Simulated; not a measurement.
# KGe2: what a guessed cell relaxes into

Where does this trial cell of KGe2 go when cell and atoms are let free?

Method: DFT PBE+D3(BJ), scalar-relativistic, plane waves, PAW.

## 1. The starting structure

Symmetry: P4/mmm, No. 123, tetragonal system. The conventional cell has a = 4.516 Å, b = 4.516 Å, c = 6.180 Å, α = 90.00°, β = 90.00°, γ = 90.00°. K (site symmetry 4/mmm) is surrounded by 8 Ge at 3.52 Å. Ge (site symmetry 4mm) has 2 Ge at 2.94 to 3.24 Å as nearest neighbours.

As a file:

```
K Ge
1.0
     4.51571    0.00000    0.00000
     0.00000    4.51571    0.00000
     0.00000    0.00000    6.18020
K Ge
1 2
Direct
  0.00000 0.00000 0.00000
  0.50000 0.50000 0.23787
  0.50000 0.50000 0.76213
```

The cell is invented: sheets of the CeSi2 type stacked in turn (P4/mmm, No. 123). Its size is a rough estimate.

## 2. A first look at the guess

input.yaml reads:

```yaml
crystal:
  lattice:
    - [4.51570857, 0.0, 0.0]
    - [0.0, 4.51570857, 0.0]
    - [0.0, 0.0, 6.18020437]
  atoms:
    - { symbol: K, position: [0.0, 0.0, 0.0] }
    - { symbol: Ge, position: [0.5, 0.5, 0.23787275] }
    - { symbol: Ge, position: [0.5, 0.5, 0.76212725] }
basis:
  ecutwfc: 420
kpoints:
  mp_grid: { grid: [4, 4, 4] }
hamiltonian:
  xc: pbe
  dispersion: d3bj
scf:
  occupations: { method: gaussian, width: 0.1 }
  lower_state_search: "off"
output:
  forces: true
  stress: true
  eigenvalues: true
```

Command:

```console
$ dft run input.yaml --threads 1 --pin off --max-ram 2048MiB --backend cpu --events-out ev --progress --plain --runs-dir out
```

Standard output, shortened:

```text
Warning: RAYON_NUM_THREADS=1 ignored (pool sized by the plan → 1); use --threads N
[...]
Pseudopotentials: kind: paw
Pseudopotential: K, paw, valence charge 9, recommended cutoff 420 eV (normal), K.paw
Pseudopotential: Ge, paw, valence charge 14, recommended cutoff 420 eV (normal), Ge.paw
Functional definition: PBE
[...]
Crystal: 3 atoms, lattice volume = 126.024 Å³
Basis set: ecut = 420 eV, 2469 PW (Γ), exchange–correlation on 64×64×90 points (8 copies of the dense FFT grid, shifted against one another)
Bands: 23, of which v1, the nominal top of the filled ones, is band 19 counted from 1 (18 counted from 0)
Symmetry: 16 space group operations
Space group: P4/mmm (ITA 123), of the structure as read, at distance tolerance 5.0e-5 Å
[...]
SCF iter   6: F=-10126.016149 eV  HF=-10126.016149 eV  |F-HF|=1.36e-7  |Δ(HF+E_count)|=   9.54e-7  Δρ=7.44e-6  dr2=8.76e-8  ethr=2.70e-10  ⟨swp⟩=4.6  Hψ=2143  notcnv=0
[...]
SCF converged after 6 iterations
Free energy (F): -10126.016149 eV
[...]
E sigma→0 (E₀):  -10126.007755 eV
Entropy (-TS):   -0.016788 eV (-5.596 meV/atom)
Fermi energy:    2.872109 eV
[...]
--- Forces (eV/Å), atoms counted from 1 ---
  atom   1  K     -0.00000000     0.00000000     0.00000000
  atom   2  Ge     0.00000000     0.00000000    -0.35416672
  atom   3  Ge     0.00000000     0.00000000     0.35416672
[...]
--- Stress (GPa, compression-positive) ---
       -0.318440       0.000000       0.000000
        0.000000      -0.318440       0.000000
        0.000000       0.000000      -9.256711
  P = ⅓ Tr σ = -3.2979 GPa (-32.979 kbar)
--- Band table (eV; the first three rows and the last of 18) ---
[... band rows left out ...]
[...]
```

It took 2.9 s on 1 thread of Intel Xeon Platinum 8375C at 2.90GHz (Ice Lake), shared host; peak memory 0.42 GiB.

Read-out: pressure -3.3 GPa, largest force 0.35 eV/Å, gap on this mesh none (metal). The coarse relaxation is skipped.

(Continued in part 2 of 3.)
